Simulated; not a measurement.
# SnTe: levels at named points, part 3 of 4

Aim: the gap, band edges and levels at named points of SnTe.

DFT PBE+D3(BJ), scalar-relativistic, plane waves, PAW. Earlier steps stand in the parts before. Steps at another level of theory say so in their titles or inputs.

**5. The run at PBE+D3(BJ) on the hybrid's mesh**

Input file input.yaml:

```yaml
crystal:
  lattice:
    - [12.0812678119, 0.0, 0.0]
    - [0.0, 4.4312806409, 0.0]
    - [0.0, 0.0, 4.5841976092]
  atoms:
    - { symbol: Sn, position: [0.6160152312, 0.75, 0.4294161551] }
    - { symbol: Sn, position: [0.8839847688, 0.25, 0.9294161551] }
    - { symbol: Sn, position: [0.3839847688, 0.25, 0.5705838449] }
    - { symbol: Sn, position: [0.1160152312, 0.75, 0.0705838449] }
    - { symbol: Te, position: [0.1395941181, 0.25, 0.5157080692] }
    - { symbol: Te, position: [0.6395941181, 0.25, 0.9842919308] }
    - { symbol: Te, position: [0.3604058819, 0.75, 0.0157080692] }
    - { symbol: Te, position: [0.8604058819, 0.75, 0.4842919308] }
basis:
  ecutwfc: 420
kpoints:
  mp_grid: { grid: [2, 4, 4] }
  band_path:
    path:
      - [0.0, 0.0, 0.0]
      - [0.5, 0.0, 0.0]
      - [0.5, 0.5, 0.0]
      - [0.0, 0.5, 0.0]
      - [0.0, 0.0, 0.5]
      - [0.5, 0.0, 0.5]
      - [0.5, 0.5, 0.5]
      - [0.0, 0.5, 0.5]
      - [0.0, 0.0, 0.375]
      - [0.0, 0.0, 0.125]
    npoints: 1
hamiltonian:
  xc: pbe
  dispersion: d3bj
scf:
  occupations: { method: gaussian, width: 0.1 }
  n_extra_bands: 7
output:
  forces: true
  stress: true
  eigenvalues: true
```

The run is started by

```sh
> dft run input.yaml --threads 4 --pin off --max-ram 10240MiB --backend cpu --events-out ev --progress --plain --runs-dir out
```

Output:

```text
Warning: RAYON_NUM_THREADS=4 ignored (pool sized by the plan → 4); use --threads N
scf.n_extra_bands = 7 over 60 filled bands (N_el = 120.0): the run solves 67 bands
Engine: dft, x86_64-unknown-linux-gnu
Pseudopotentials: kind: paw
Pseudopotential: Sn, paw, valence charge 14, recommended cutoff 420 eV (normal), Sn.paw
Pseudopotential: Te, paw, valence charge 16, recommended cutoff 420 eV (normal), Te.paw
Functional definition: PBE
  parameter kappa = 0.804
  parameter beta = 0.06672455060314922
  exchange = pbe_x(kappa = kappa, mu = beta*pi^2/3)
  correlation = pbe_c(beta = beta)
Crystal: 8 atoms, lattice volume = 245.417 Å³
Basis set: ecut = 420 eV, 4825 PW (Γ), exchange–correlation on 162×60×64 points (8 copies of the dense FFT grid, shifted against one another)
Bands: 67, of which v1, the nominal top of the filled ones, is band 60 counted from 1 (59 counted from 0)
Symmetry: 8 space group operations
Space group: Pnma (ITA 62), of the structure as read, at distance tolerance 6.3e-5 Å
k-points: 18 of 32
Non-local potential: Sn, projectors of the file, l = 0: 2, l = 1: 2, l = 2: 2, l = 3: 2
Non-local potential: Te, projectors of the file, l = 0: 2, l = 1: 2, l = 2: 2, l = 3: 2
PAW form: soft (Blöchl's): semilocal exchange-correlation on the pseudo side does not see the compensation charge
PAW one-centre angular grid: Sn, 590 points (default); XC on 64 Gauss nodes
PAW one-centre angular grid: Te, 590 points (default); XC on 64 Gauss nodes
Initial density: superposition of atomic densities (neutral atoms: chi_scale 0, normalization atom), corrected by the library's trained network
Initial wavefunctions: pseudopotential atomic-orbital guess
Functional: x = pbe(κ = 0.804, μ = 0.2195149727645171), c = pbe(β = 0.06672455060314922)
SCF iter   1: F=—  HF=-52021.913371 eV  |F-HF|=—  |Δ(HF+E_count)|=         —  Δρ=1.26e-3  dr2=3.54e-3  ethr=1.77e-3  ⟨swp⟩=6.5  Hψ=4628  notcnv=0
preconditioner: auto → Resta (q_TF=auto, 2.422 Å⁻¹)  ε∞=2.9  [insulator: Δε(μ)=0.416 eV  Ē_g=15.362 eV  σ=0.100 eV  W_gap=1.00  n_scr=56 (ndim 8)  ℏωp=21.2 eV  f_vac=0.001  D(μ)=0.02/eV (n_scr^D=0)  ε∞_Penn≈2.9]
SCF iter   2: F=—  HF=-52021.908829 eV  |F-HF|=—  |Δ(HF+E_count)|=   4.54e-3  Δρ=7.30e-4  dr2=1.46e-3  ethr=2.95e-6  ⟨swp⟩=2.7  Hψ=2577  notcnv=0  defer=3
SCF iter   3: F=—  HF=-52021.909230 eV  |F-HF|=—  |Δ(HF+E_count)|=   4.01e-4  Δρ=3.41e-4  dr2=1.99e-4  ethr=1.22e-6  ⟨swp⟩=2.0  Hψ=1892  notcnv=0  defer=3
SCF iter   4: F=—  HF=-52021.909188 eV  |F-HF|=—  |Δ(HF+E_count)|=   4.19e-5  Δρ=1.38e-4  dr2=3.51e-5  ethr=1.66e-7  ⟨swp⟩=2.0  Hψ=1832  notcnv=0  defer=3
SCF iter   5: F=—  HF=-52021.909302 eV  |F-HF|=—  |Δ(HF+E_count)|=   1.14e-4  Δρ=1.93e-5  dr2=1.23e-6  ethr=2.93e-8  ⟨swp⟩=2.0  Hψ=2252  notcnv=0  defer=3
SCF iter   6: F=—  HF=-52021.909302 eV  |F-HF|=—  |Δ(HF+E_count)|=   2.38e-7  Δρ=7.83e-6  dr2=2.83e-7  ethr=1.03e-9  ⟨swp⟩=2.0  Hψ=1892  notcnv=0  defer=3
SCF iter   7: F=-52021.909302 eV  HF=-52021.909302 eV  |F-HF|=3.25e-8  |Δ(HF+E_count)|=   2.33e-8  Δρ=4.02e-6  dr2=3.55e-8  ethr=8.33e-11  ⟨swp⟩=10.1  Hψ=5705  notcnv=0
SCF 1 converged in 7 iterations: F = -52021.909302 eV  dr2 = 3.55e-8
NSCF: frozen V_eff on 10 k-points
SCF converged after 7 iterations
Free energy (F): -52021.909302 eV
Harris-Foulkes:  -52021.909302 eV  (|F-HF|=3.25e-8)
Internal energy: -52021.909217 eV  (E = F + TS)
E sigma→0 (E₀):  -52021.909260 eV
Entropy (-TS):   -0.000086 eV (-0.011 meV/atom)
Fermi energy:    9.324587 eV
--- Per-component energies (eV) ---
  E_band       = -1385.065887
  E_kinetic    = 1465.280011
  E_local      = -8427.272785  (includes V_loc(G=0)·N_el)
  E_nonlocal   = -1371.555546
  E_hartree    = 5338.422520
  E_xc         = -2030.348037
  E_vxc        = -803.372921  (∫ρ·V_xc dr)
  E_paw        = -35184.831659  (= ΣΔE_a)
  E_vpaw       = -2925.005968  (= ΣTr[D̂ρ^β])
  E_aug_tail   = -0.000789  (compensation charges beyond the density's cutoff)
  E_ewald      = -11808.329343
  E_disp       = -3.273589  (pairwise vdW)
  E_smearing   = -0.000086  (= −TS)
  E_closure    = -0.000000  (closes the sum)
  Σ components = -52021.909302   (vs F -52021.909302, Δ=0.00e0)
--- Forces (eV/Å), atoms counted from 1 ---
  atom   1  Sn     0.02428891     0.00000000    -0.03687231
  atom   2  Sn    -0.02428891     0.00000000    -0.03687231
  atom   3  Sn    -0.02428891     0.00000000     0.03687231
  atom   4  Sn     0.02428891     0.00000000     0.03687231
  atom   5  Te     0.01976135     0.00000000    -0.04174492
  atom   6  Te     0.01976135     0.00000000     0.04174492
  atom   7  Te    -0.01976135     0.00000000    -0.04174492
  atom   8  Te    -0.01976135     0.00000000     0.04174492
  max |Σ_I F_I| component: 6.94e-18 eV/Å
--- Stress (GPa, compression-positive) ---
        0.288241       0.000000       0.000000
        0.000000       0.093499       0.000000
        0.000000       0.000000      -0.294647
  P = ⅓ Tr σ = 0.0290 GPa (0.290 kbar)
--- Band table (eV; the first three rows and the last of 18) ---
  k-point 0: bands = ["-27.1347", "-27.1345", "-27.1339", "-27.1337", "-27.1308", "-27.1305", "-27.1300", "-27.1298", "-27.1131", "-27.1122", "-27.1121", "-27.1113", "-27.1103", "-27.1091", "-27.1087", "-27.1074", "-27.1050", "-27.1045", "-27.1036", "-27.1031", "-12.0376", "-12.0303", "-12.0295", "-12.0293", "-12.0276", "-12.0271", "-12.0270", "-12.0250", "-12.0179", "-12.0173", "-12.0166", "-12.0107", "-12.0062", "-12.0051", "-11.9962", "-11.9914", "-11.9863", "-11.9823", "-11.9772", "-11.9727", "-2.9541", "-2.4605", "-1.8765", "-1.0840", "2.6287", "3.3955", "4.1178", "4.6760", "4.8411", "6.0992", "6.1638", "6.4932", "6.7974", "6.8331", "7.1798", "7.8993", "7.9994", "8.1294", "8.7163", "9.0071", "9.5192", "12.1510", "12.2684", "12.2907", "12.4553", "12.4981", "13.2299"]
  k-point 1: bands = ["-27.1346", "-27.1344", "-27.1340", "-27.1339", "-27.1305", "-27.1302", "-27.1300", "-27.1297", "-27.1128", "-27.1121", "-27.1119", "-27.1112", "-27.1101", "-27.1093", "-27.1085", "-27.1076", "-27.1048", "-27.1043", "-27.1039", "-27.1034", "-12.0361", "-12.0317", "-12.0308", "-12.0307", "-12.0272", "-12.0266", "-12.0259", "-12.0254", "-12.0195", "-12.0185", "-12.0143", "-12.0070", "-12.0068", "-12.0030", "-11.9962", "-11.9926", "-11.9859", "-11.9832", "-11.9766", "-11.9734", "-2.6364", "-2.1691", "-1.7303", "-1.0911", "1.6838", "2.8271", "2.8522", "3.8750", "4.8597", "6.6077", "6.6411", "7.2121", "7.2862", "7.5435", "7.7828", "8.3301", "8.3692", "8.4558", "8.9813", "9.0132", "9.6635", "10.9232", "10.9305", "11.2473", "11.8921", "12.0134", "12.0760"]
  k-point 2: bands = ["-27.1343", "-27.1343", "-27.1342", "-27.1342", "-27.1301", "-27.1301", "-27.1298", "-27.1298", "-27.1122", "-27.1122", "-27.1114", "-27.1114", "-27.1097", "-27.1097", "-27.1080", "-27.1080", "-27.1044", "-27.1044", "-27.1039", "-27.1039", "-12.0337", "-12.0337", "-12.0330", "-12.0330", "-12.0271", "-12.0271", "-12.0247", "-12.0247", "-12.0202", "-12.0202", "-12.0095", "-12.0095", "-12.0024", "-12.0024", "-11.9946", "-11.9946", "-11.9847", "-11.9847", "-11.9750", "-11.9750", "-1.9219", "-1.9219", "-1.4929", "-1.4929", "1.3943", "1.3943", "2.7480", "2.7480", "5.9135", "5.9135", "7.6521", "7.6521", "8.1507", "8.1507", "8.4408", "8.4408", "8.6679", "8.6679", "9.0787", "9.0787", "10.1339", "10.1339", "10.2945", "10.2945", "10.7717", "10.7717", "11.4435"]
  k-point 17: bands = ["-27.1346", "-27.1346", "-27.1346", "-27.1346", "-27.1292", "-27.1292", "-27.1292", "-27.1292", "-27.1121", "-27.1121", "-27.1121", "-27.1121", "-27.1089", "-27.1089", "-27.1089", "-27.1089", "-27.1038", "-27.1038", "-27.1038", "-27.1038", "-12.0396", "-12.0396", "-12.0396", "-12.0396", "-12.0213", "-12.0213", "-12.0213", "-12.0213", "-12.0150", "-12.0150", "-12.0150", "-12.0150", "-11.9931", "-11.9931", "-11.9931", "-11.9931", "-11.9828", "-11.9828", "-11.9828", "-11.9828", "-1.2787", "-1.2787", "-1.2787", "-1.2787", "2.7038", "2.7038", "2.7038", "2.7038", "4.8434", "4.8434", "4.8434", "4.8434", "5.6474", "5.6474", "5.6474", "5.6474", "7.9840", "7.9840", "7.9840", "7.9840", "11.3932", "11.3932", "11.3932", "11.3932", "14.3639", "14.3639", "14.3639"]
```

Wall time 6.7 s (4 threads of Intel Xeon at 2.70GHz, shared host); peak memory 0.85 GiB.

Levels at named points, in eV from the top of the last band filled by count:

```
  point  band 58  band 59  band 60  band 61  band 62  band 63
      Γ    -1.53    -0.94    -0.65    -0.14     2.49     2.61
      X    -1.90    -0.66    -0.66     1.92     1.92     2.16
      S    -1.12    -1.12    -1.12     0.97     0.97     0.97
      Y    -1.12    -0.85    -0.85     0.49     0.49     0.70
      Z    -0.99    -0.58    -0.58     0.47     0.47     0.63
      U    -0.80    -0.55    -0.55     0.57     0.57     0.68
      R    -1.68    -1.68    -1.68     1.73     1.73     1.73
      T    -2.40    -1.76    -1.76     2.11     2.11     2.60
   top*    -0.86    -0.67     0.00     0.47     0.50     0.55
bottom*    -1.33    -1.02    -0.63    -0.20     2.12     2.28
```

* Points where the relaxation's level has its edges, typed into the path; another level's edges can lie beside them.

(Continued in part 4 of 4.)
